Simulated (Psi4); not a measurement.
# SnTe (SMILES [Sn][Te]): a chain of runs, part 2 of 2

Psi4 1.11. Earlier steps stand in the parts before.

## Step 3: Vibrational wavenumbers at r2SCAN-D4/def2-SVP (density fitting, core potential) (run 2)

Input file job.inp:

```
memory 1600 mb

molecule molecule1 {
  0 1
  Sn     0.00000000     0.00000000    -0.00595642
  Te     0.00000000     0.00000000     4.79792392
  units bohr
}

set {
  t 400.0
  rotational_symmetry_number 1
}

e_tot = frequencies("r2scan-d4/def2-SVP")
```

The run is started by

```bash
$ psi4 -i job.inp -o job.out -n 1
```

job.out:

```text
Psi4 1.11 release

         ----------------------------------------------------------
                                   FINDIF
         ----------------------------------------------------------

  Using finite-differences of gradients to determine vibrational frequencies and
  normal modes. Resulting frequencies are only valid at stationary points.
    Generating geometries for use with 3-point formula.
    Displacement size will be 5.00e-03.
    Number of atoms is 2.
    Number of irreps is 4.
    Number of SALCs is 3.
    Translations projected? 1. Rotations projected? 0.
    Index of SALCs per irrep:
      1 :  0
      2 :
      3 :  1
      4 :  2
    Number of SALCs per irrep:
      Irrep 1: 1
      Irrep 2: 0
      Irrep 3: 1
      Irrep 4: 1
    Number of geometries (including reference) is 5.
    Number of displacements per irrep:
      Irrep 1: 2
      Irrep 2: 0
      Irrep 3: 1
      Irrep 4: 1
 5 displacements needed ...

  //>>>>>>>>>>>>>>>>>>>>>>>>>>>>>>>>>>>//
  //    FiniteDifference Computations  //
  //<<<<<<<<<<<<<<<<<<<<<<<<<<<<<<<<<<<//

    -----------------------------------------------------------------------
                               Psi4 1.11 release

    h
    h
    h

    -----------------------------------------------------------------------

    Memory:     1.5 GiB
    Threads:    1
                ecpint, einsums, f̶o̶r̶t̶e̶, gauxc, gcp, g̶d̶m̶a̶, geometric, g̶p̶u̶_̶d̶f̶c̶c̶,
                i̶n̶t̶e̶g̶r̶a̶t̶o̶r̶x̶x̶, i̶p̶i̶, libefp, m̶d̶i̶, m̶p̶2̶d̶, m̶r̶c̶c̶, ooo,
                o̶p̶e̶n̶f̶e̶r̶m̶i̶o̶n̶p̶s̶i̶4̶, pcmsolver, p̶s̶i̶4̶f̶o̶c̶k̶c̶i̶, p̶s̶i̶x̶a̶s̶,
                p̶y̶e̶i̶n̶s̶u̶m̶s̶, r̶e̶s̶p̶, s̶i̶m̶i̶n̶t̶, s̶n̶s̶m̶p̶2̶,
                v̶2̶r̶d̶m̶_̶c̶a̶s̶s̶c̶f̶

gradient() will perform analytic gradient computation.

   => Loading Basis Set <=

    Name: DEF2-SVP
    Role: ORBITAL
    Keyword: BASIS

    !!!  WARNING: ECP capability is in beta. Please check occupations closely.  !!!

   => R2SCAN-D4(BJ,EEQ)ATM: Empirical Dispersion <=

        a1 =       0.515592
        a2 =       5.773429
       alp =      16.000000
        s6 =       1.000000
        s8 =       0.601875
        s9 =       1.000000
        ga =       3.000000
        gc =       2.000000
        wf =       6.000000

         ---------------------------------------------------------
                                   SCF
                              RKS Reference
                        1 Threads,   1525 MiB Core
         ---------------------------------------------------------

  ==> Geometry <==

    Molecular point group: c2v
    Full point group: C_inf_v

    Geometry (in Bohr), charge = 0, multiplicity = 1:

       Center              X                  Y                   Z               Mass
    ------------   -----------------  -----------------  -----------------  -----------------
         SN           0.000000000000     0.000000000000    -2.498130121338   119.902201630000
         TE           0.000000000000     0.000000000000     2.305750218662   129.906222748000

  Running in c2v symmetry.

  Rotational constants: A = ************  B =      0.04184  C =      0.04184 [cm^-1]
  Rotational constants: A = ************  B =   1254.23969  C =   1254.23969 [MHz]
  Nuclear repulsion =  109.911147370502590

  Charge       = 0
  Multiplicity = 1
  Electrons    = 46
  Nalpha       = 23
  Nbeta        = 23

  ==> Algorithm <==

  SCF Algorithm Type is DF.
  DIIS enabled.
  MOM disabled.
  Fractional occupation disabled.
  Guess Type is SAD.
  Energy threshold   = 1.00e-08
  Density threshold  = 1.00e-08
  Integral threshold = 1.00e-12

  ==> Primary Basis <==

  Basis Set: DEF2-SVP
    Blend: DEF2-SVP
    Number of shells: 20
    Number of basis functions: 52
    Number of Cartesian functions: 56
    Spherical Harmonics?: true
    Max angular momentum: 2

  Core potential: DEF2-SVP
    Number of shells: 8
    Number of ECP primitives: 36
    Number of ECP core electrons: 56
    Max angular momentum: 3

  ==> DFT Potential <==

   => LibXC <=

    Version 7.1.2

   => Composite Functional: R2SCAN-D4BJEEQATM <=

    r2SCAN Meta-GGA XC Functional  (0.1021/acs.jpclett.0c02405)

    Deriv               =              1
    GGA                 =           TRUE
    Meta                =           TRUE

    Exchange Hybrid     =          FALSE
    MP2 Hybrid          =          FALSE

   => Exchange Functionals <=

    1.0000   XC_MGGA_X_R2SCAN

   => Correlation Functionals <=

    1.0000   XC_MGGA_C_R2SCAN

   => LibXC Density Thresholds  <==

    XC_MGGA_C_R2SCAN:  1.00E-15
    XC_MGGA_X_R2SCAN:  1.00E-11

   => Molecular Quadrature <=

    Radial Scheme          =       TREUTLER
    Pruning Scheme         =           NONE
    Nuclear Scheme         =       TREUTLER

    Blocking Scheme        =         OCTREE
    BS radius alpha        =              1
    Pruning alpha          =              1
    Radial Points          =             75
    Spherical Points       =            302
    Total Points           =          40796
    Total Blocks           =            394
    Max Points             =            253
    Max Functions          =             52
    Weights Tolerance      =       1.00E-15

   => Loading Basis Set <=

    Name: (DEF2-SVP AUX)
    Role: JKFIT
    Keyword: DF_BASIS_SCF

  ==> Integral Setup <==

  DFHelper Memory: AOs need 0.011 GiB; user supplied 0.986 GiB.
  SCF_SUBTYPE=INCORE selected. In-core MEM_DF algorithm will be used.
  Using in-core AOs.

  ==> MemDFJK: Density-Fitted J/K Matrices <==

[... 42 lines left out ...]
                           Total Energy        Delta E     RMS |[F,P]|
[... 3 lines left out ...]
   @DF-RKS iter   2:  -480.02877289719589    2.15792e+00   4.62111e-02 DIIS/ADIIS
[... 2 lines left out ...]
   @DF-RKS iter   5:  -482.54840699238923   -1.21170e-01   2.89417e-03 DIIS/ADIIS
[... 2 lines left out ...]
   @DF-RKS iter   8:  -482.55576020245417   -1.90523e-05   1.21602e-05 DIIS
[... 2 lines left out ...]
   @DF-RKS iter  11:  -482.55576029987668   -2.61070e-09   1.57827e-07 DIIS
[... 27 lines left out ...]
    Final Occupation by Irrep:
[... 10 lines left out ...]
    One-Electron Energy =               -1063.3851716764788762
[... 2 lines left out ...]
    Empirical Dispersion Energy =          -0.0003647446683235
[... 16 lines left out ...]
 Dipole X            :          0.0000000            0.0000000            0.0000000
[... 78 lines left out ...]
    Weights Tolerance      =       1.00E-15
[... 75 lines left out ...]
   @DF-RKS iter   1:  -482.20073313103029   -2.94708e+00   2.23959e-02 DIIS/ADIIS
[... 2 lines left out ...]
   @DF-RKS iter   4:  -482.44686316854120    1.38119e-02   1.15387e-02 DIIS/ADIIS
[... 2 lines left out ...]
   @DF-RKS iter   7:  -482.55574113194524   -8.19277e-04   1.47638e-04 DIIS/ADIIS
[... 2 lines left out ...]
   @DF-RKS iter  10:  -482.55576041093400   -7.89676e-08   1.44264e-06 DIIS
[... 2 lines left out ...]
  Energy and wave function converged.
[... 16 lines left out ...]
    Nuclear Repulsion Energy =            109.8966617431915864
[... 2 lines left out ...]
    DFT Exchange-Correlation Energy =     -39.0072688955987559
[... 2 lines left out ...]
    Total Energy =                       -482.5557604129860465
[... 16 lines left out ...]
 Dipole Z            :         -1.2847453            0.3791926           -0.9055528
[... 114 lines left out ...]
   @DF-RKS iter SAD:  -479.25404695204566   -4.79254e+02   0.00000e+00
[... 2 lines left out ...]
   @DF-RKS iter   3:  -482.46059152460492   -2.33151e+00   1.12883e-02 DIIS/ADIIS
[... 2 lines left out ...]
   @DF-RKS iter   6:  -482.55492477176250   -4.92068e-03   9.99291e-04 DIIS/ADIIS
[... 2 lines left out ...]
   @DF-RKS iter   9:  -482.55576004157530   -4.46684e-08   9.09370e-06 DIIS
[... 2 lines left out ...]
   @DF-RKS iter  12:  -482.55576012214675   -2.68869e-11   8.23538e-09 DIIS
[... 13 lines left out ...]
  @DF-RKS Final Energy:  -482.55576012214675
[... 5 lines left out ...]
    Two-Electron Energy =                 509.9404754506338691
[... 2 lines left out ...]
    VV10 Nonlocal Energy =                  0.0000000000000000
[... 16 lines left out ...]
 Dipole Y            :          0.0000000            0.0000000            0.0000000
[... 110 lines left out ...]
    Weights Tolerance      =       1.00E-15
[... 35 lines left out ...]
   @DF-RKS iter   1:  -482.24401964674979   -2.89745e+00   1.59357e-02 DIIS/ADIIS
[... 2 lines left out ...]
   @DF-RKS iter   4:  -482.49418826713730   -6.32991e-02   6.57739e-03 DIIS/ADIIS
[... 2 lines left out ...]
   @DF-RKS iter   7:  -482.55575371021212   -1.20546e-03   7.01808e-05 DIIS
[... 2 lines left out ...]
   @DF-RKS iter  10:  -482.55576029905785   -4.15780e-08   8.99280e-07 DIIS
[... 2 lines left out ...]
  Energy and wave function converged.
[... 16 lines left out ...]
    Nuclear Repulsion Energy =            109.9111464156917322
[... 2 lines left out ...]
    DFT Exchange-Correlation Energy =     -39.0073613732407196
[... 2 lines left out ...]
    Total Energy =                       -482.5557603004273801
[... 16 lines left out ...]
 Dipole Z            :         -1.2841883            0.3791426           -0.9050457
[... 130 lines left out ...]
                           Total Energy        Delta E     RMS |[F,P]|
[... 3 lines left out ...]
   @DF-RKS iter   2:  -480.12782202932891    2.07297e+00   3.41495e-02 DIIS/ADIIS
[... 2 lines left out ...]
   @DF-RKS iter   5:  -482.54959786101944   -8.48982e-02   1.98768e-03 DIIS/ADIIS
[... 2 lines left out ...]
   @DF-RKS iter   8:  -482.55575967622877   -2.22446e-05   1.93267e-05 DIIS
[... 2 lines left out ...]
   @DF-RKS iter  11:  -482.55576030091061   -2.44717e-09   1.55744e-07 DIIS
[... 27 lines left out ...]
    Final Occupation by Irrep:
[... 10 lines left out ...]
    One-Electron Energy =               -1063.3851697610416522
[... 2 lines left out ...]
    Empirical Dispersion Energy =          -0.0003647446682379
[... 16 lines left out ...]
 Dipole X            :          0.0000000            0.0000000            0.0000000
[... 41 lines left out ...]
    Weights Tolerance      =       1.00E-15
[... 9 lines left out ...]
    Psi4 run time: 0:00:04.32

  //>>>>>>>>>>>>>>>>>>>>>>>>>>>>>>>>>>>//
  //      FiniteDifference Results     //
  //<<<<<<<<<<<<<<<<<<<<<<<<<<<<<<<<<<<//

  Computing second-derivative from gradients using projected,
  symmetry-adapted, cartesian coordinates.

  5 gradients passed in, including the reference geometry.
  Generating complete list of displacements from unique ones.

    Operation 2 takes plus displacements of irrep B1 to minus ones.
    Operation 2 takes plus displacements of irrep B2 to minus ones.

-------------------------------------------------------------

  ==> Harmonic Vibrational Analysis <==

  non-mass-weighted Hessian:       Symmetric? True   Hermitian? True   Lin Dep Dim?  3 (0)
  projection of translations (True) and rotations (True) removed 5 degrees of freedom (5)
  total projector:                 Symmetric? True   Hermitian? True   Lin Dep Dim?  5 (5)
  mass-weighted Hessian:           Symmetric? True   Hermitian? True   Lin Dep Dim?  3 (0)
  pre-proj  low-frequency mode:    0.0000i [cm^-1]
  pre-proj  low-frequency mode:    0.0000i [cm^-1]
  pre-proj  low-frequency mode:    0.0000i [cm^-1]
  pre-proj  low-frequency mode:    0.9593  [cm^-1]
  pre-proj  low-frequency mode:    1.1570  [cm^-1]
  pre-proj  all modes:['0.0000i' '0.0000i' '0.0000i' '0.9593' '1.1570' '263.0446']
  projected mass-weighted Hessian: Symmetric? True   Hermitian? True   Lin Dep Dim?  5 (5)
  post-proj low-frequency mode:    0.0000i [cm^-1] (TR)
  post-proj low-frequency mode:    0.0000i [cm^-1] (TR)
  post-proj low-frequency mode:    0.0000i [cm^-1] (TR)
  post-proj low-frequency mode:    0.0000  [cm^-1] (TR)
  post-proj low-frequency mode:    0.0000  [cm^-1] (TR)
  post-proj  all modes:['0.0000i' '0.0000i' '0.0000i' '0.0000' '0.0000' '263.0446']

  Vibration                       6
  Freq [cm^-1]                 263.0446
  Irrep                           A1
  Reduced mass [u]             124.5042
  Force const [mDyne/A]         5.0757
  Turning point v=0 [a0]        0.0606
  RMS dev v=0 [a0 u^1/2]        0.4784
  IR activ [km/mol]            10.0174
  Char temp [K]                378.4627
  ----------------------------------------------------------------------------------
      1   SN               0.00  0.00  0.73
      2   TE               0.00  0.00 -0.68

  ==> Thermochemistry Components <==

  Entropy, S
    Electronic S                             0.000 [cal/(mol K)]        0.000 [J/(mol K)]       0.00000000 [mEh/K] (multiplicity = 1)
    Translational S                         43.907 [cal/(mol K)]      183.707 [J/(mol K)]       0.06997014 [mEh/K] (mol. weight = 249.8084 [u], P = 101325.00 [Pa])
    Rotational S                            19.478 [cal/(mol K)]       81.495 [J/(mol K)]       0.03103996 [mEh/K] (symmetry no. = 1)
    Vibrational S                            2.170 [cal/(mol K)]        9.078 [J/(mol K)]       0.00345763 [mEh/K]
  Total S                                   65.554 [cal/(mol K)]      274.280 [J/(mol K)]       0.10446773 [mEh/K]
  Correction S                               0.000 [cal/(mol K)]        0.000 [J/(mol K)]       0.00000000 [mEh/K]

  Constant volume heat capacity, Cv
    Electronic Cv                            0.000 [cal/(mol K)]        0.000 [J/(mol K)]       0.00000000 [mEh/K]
    Translational Cv                         2.981 [cal/(mol K)]       12.472 [J/(mol K)]       0.00475022 [mEh/K]
    Rotational Cv                            1.987 [cal/(mol K)]        8.314 [J/(mol K)]       0.00316681 [mEh/K]
    Vibrational Cv                           1.845 [cal/(mol K)]        7.721 [J/(mol K)]       0.00294077 [mEh/K]
  Total Cv                                   6.813 [cal/(mol K)]       28.507 [J/(mol K)]       0.01085780 [mEh/K]
  Correction Cv                              0.000 [cal/(mol K)]        0.000 [J/(mol K)]       0.00000000 [mEh/K]

  Constant pressure heat capacity, Cp
    Electronic Cp                            0.000 [cal/(mol K)]        0.000 [J/(mol K)]       0.00000000 [mEh/K]
    Translational Cp                         4.968 [cal/(mol K)]       20.786 [J/(mol K)]       0.00791703 [mEh/K]
    Rotational Cp                            1.987 [cal/(mol K)]        8.314 [J/(mol K)]       0.00316681 [mEh/K]
    Vibrational Cp                           1.845 [cal/(mol K)]        7.721 [J/(mol K)]       0.00294077 [mEh/K]
  Total Cp                                   8.801 [cal/(mol K)]       36.822 [J/(mol K)]       0.01402461 [mEh/K]
  Correction Cp                              0.000 [cal/(mol K)]        0.000 [J/(mol K)]       0.00000000 [mEh/K]

  ==> Thermochemistry Energy Analysis <==

  Raw electronic energy, E_e
  Total E_e, Electronic energy at well bottom                                          -482.55576030 [Eh]

  Zero-point vibrational energy, ZPVE = Sum_i omega_i / 2,  E_0 = E_e + ZPVE
    Vibrational ZPVE                         0.376 [kcal/mol]        1.573 [kJ/mol]       0.00059926 [Eh]         131.522 [cm^-1]
  Correction ZPVE to E_e                     0.376 [kcal/mol]        1.573 [kJ/mol]       0.00059926 [Eh]         131.522 [cm^-1]
  Total E_0, Enthalpy at 0 [K]                                                         -482.55516104 [Eh]
  *** Absolute enthalpy, not an enthalpy of formation ***

  Thermal (internal) energy, E (includes ZPVE and finite-temperature corrections)
    Electronic contrib to E beyond E_e       0.000 [kcal/mol]        0.000 [kJ/mol]       0.00000000 [Eh]
    Translational contrib to E               1.192 [kcal/mol]        4.989 [kJ/mol]       0.00190009 [Eh]
    Rotational contrib to E                  0.795 [kcal/mol]        3.326 [kJ/mol]       0.00126672 [Eh]
    Vibrational contrib to E                 0.853 [kcal/mol]        3.570 [kJ/mol]       0.00135984 [Eh]
  Correction E                               2.841 [kcal/mol]       11.885 [kJ/mol]       0.00452665 [Eh]
  Total E, Thermal (internal) energy at  400.00 [K]                                    -482.55123365 [Eh]

  Enthalpy, H_trans = E_trans + k_B * T = E_trans + P * V
    Electronic contrib to H beyond E_e       0.000 [kcal/mol]        0.000 [kJ/mol]       0.00000000 [Eh]
    Translational contrib to H               1.987 [kcal/mol]        8.314 [kJ/mol]       0.00316681 [Eh]
    Rotational contrib to H                  0.795 [kcal/mol]        3.326 [kJ/mol]       0.00126672 [Eh]
    Vibrational contrib to H                 0.853 [kcal/mol]        3.570 [kJ/mol]       0.00135984 [Eh]
  Correction H                               3.635 [kcal/mol]       15.211 [kJ/mol]       0.00579338 [Eh]
  Total H, Enthalpy at  400.00 [K]                                                     -482.54996692 [Eh]
  *** Absolute enthalpy, not an enthalpy of formation ***

  Gibbs free energy, G = H - T * S
    Electronic contrib to G beyond E_e       0.000 [kcal/mol]        0.000 [kJ/mol]       0.00000000 [Eh]
    Translational contrib to G             -15.576 [kcal/mol]      -65.168 [kJ/mol]      -0.02482125 [Eh]
    Rotational contrib to G                 -6.996 [kcal/mol]      -29.272 [kJ/mol]      -0.01114926 [Eh]
    Vibrational contrib to G                -0.015 [kcal/mol]       -0.061 [kJ/mol]      -0.00002321 [Eh]
  Correction G                             -22.586 [kcal/mol]      -94.501 [kJ/mol]      -0.03599371 [Eh]
  Total G, Gibbs energy at  400.00 [K]                                                 -482.59175401 [Eh]
  *** Absolute Gibbs energy, not a free energy of formation ***

    Psi4 run time: 0:00:23.92

[set-up sections that repeat, and orbital energies of the middle runs, are left out above]
```

Standard output:

```text
Warning: used thermodynamics relations inappropriate for low-frequency modes: ['263.0446']
```

It took 25 s on 1 thread of AMD EPYC 7B13 (Zen 3), shared host; peak memory 0.37 GiB.

## Step 4: What came out

The summary covers parts 1 to 2.

| quantity | value |
| --- | --- |
| run 1, r2SCAN-D4/def2-SVP: total energy at the end | -482.55576 Eh |
| run 1, r2SCAN-D4/def2-SVP: dipole moment | 2.30 D |
| run 1, r2SCAN-D4/def2-SVP: HOMO energy | -6.02 eV |
| run 1, r2SCAN-D4/def2-SVP: LUMO energy | -3.23 eV |
| run 1, r2SCAN-D4/def2-SVP: HOMO–LUMO gap | 2.79 eV |
| run 1, r2SCAN-D4/def2-SVP: bond length | 2.542 Å |
| run 1, r2SCAN-D4/def2-SVP: dispersion energy | -0.96 kJ/mol |
| run 2, r2SCAN-D4/def2-SVP: harmonic wavenumber | 263 cm⁻¹ |
| run 2, r2SCAN-D4/def2-SVP: zero-point energy | 1.6 kJ/mol |
| run 2, r2SCAN-D4/def2-SVP: ideal-gas entropy at 400 K (symmetry number 1 as used) | 65.6 cal/(mol K) |

What this shows: The optimisation (run 1, r2SCAN-D4/def2-SVP) took 4 steps and changed the energy by -0.005 eV. The one mode (run 2, r2SCAN-D4/def2-SVP) is real, so the shape is a minimum at this level.
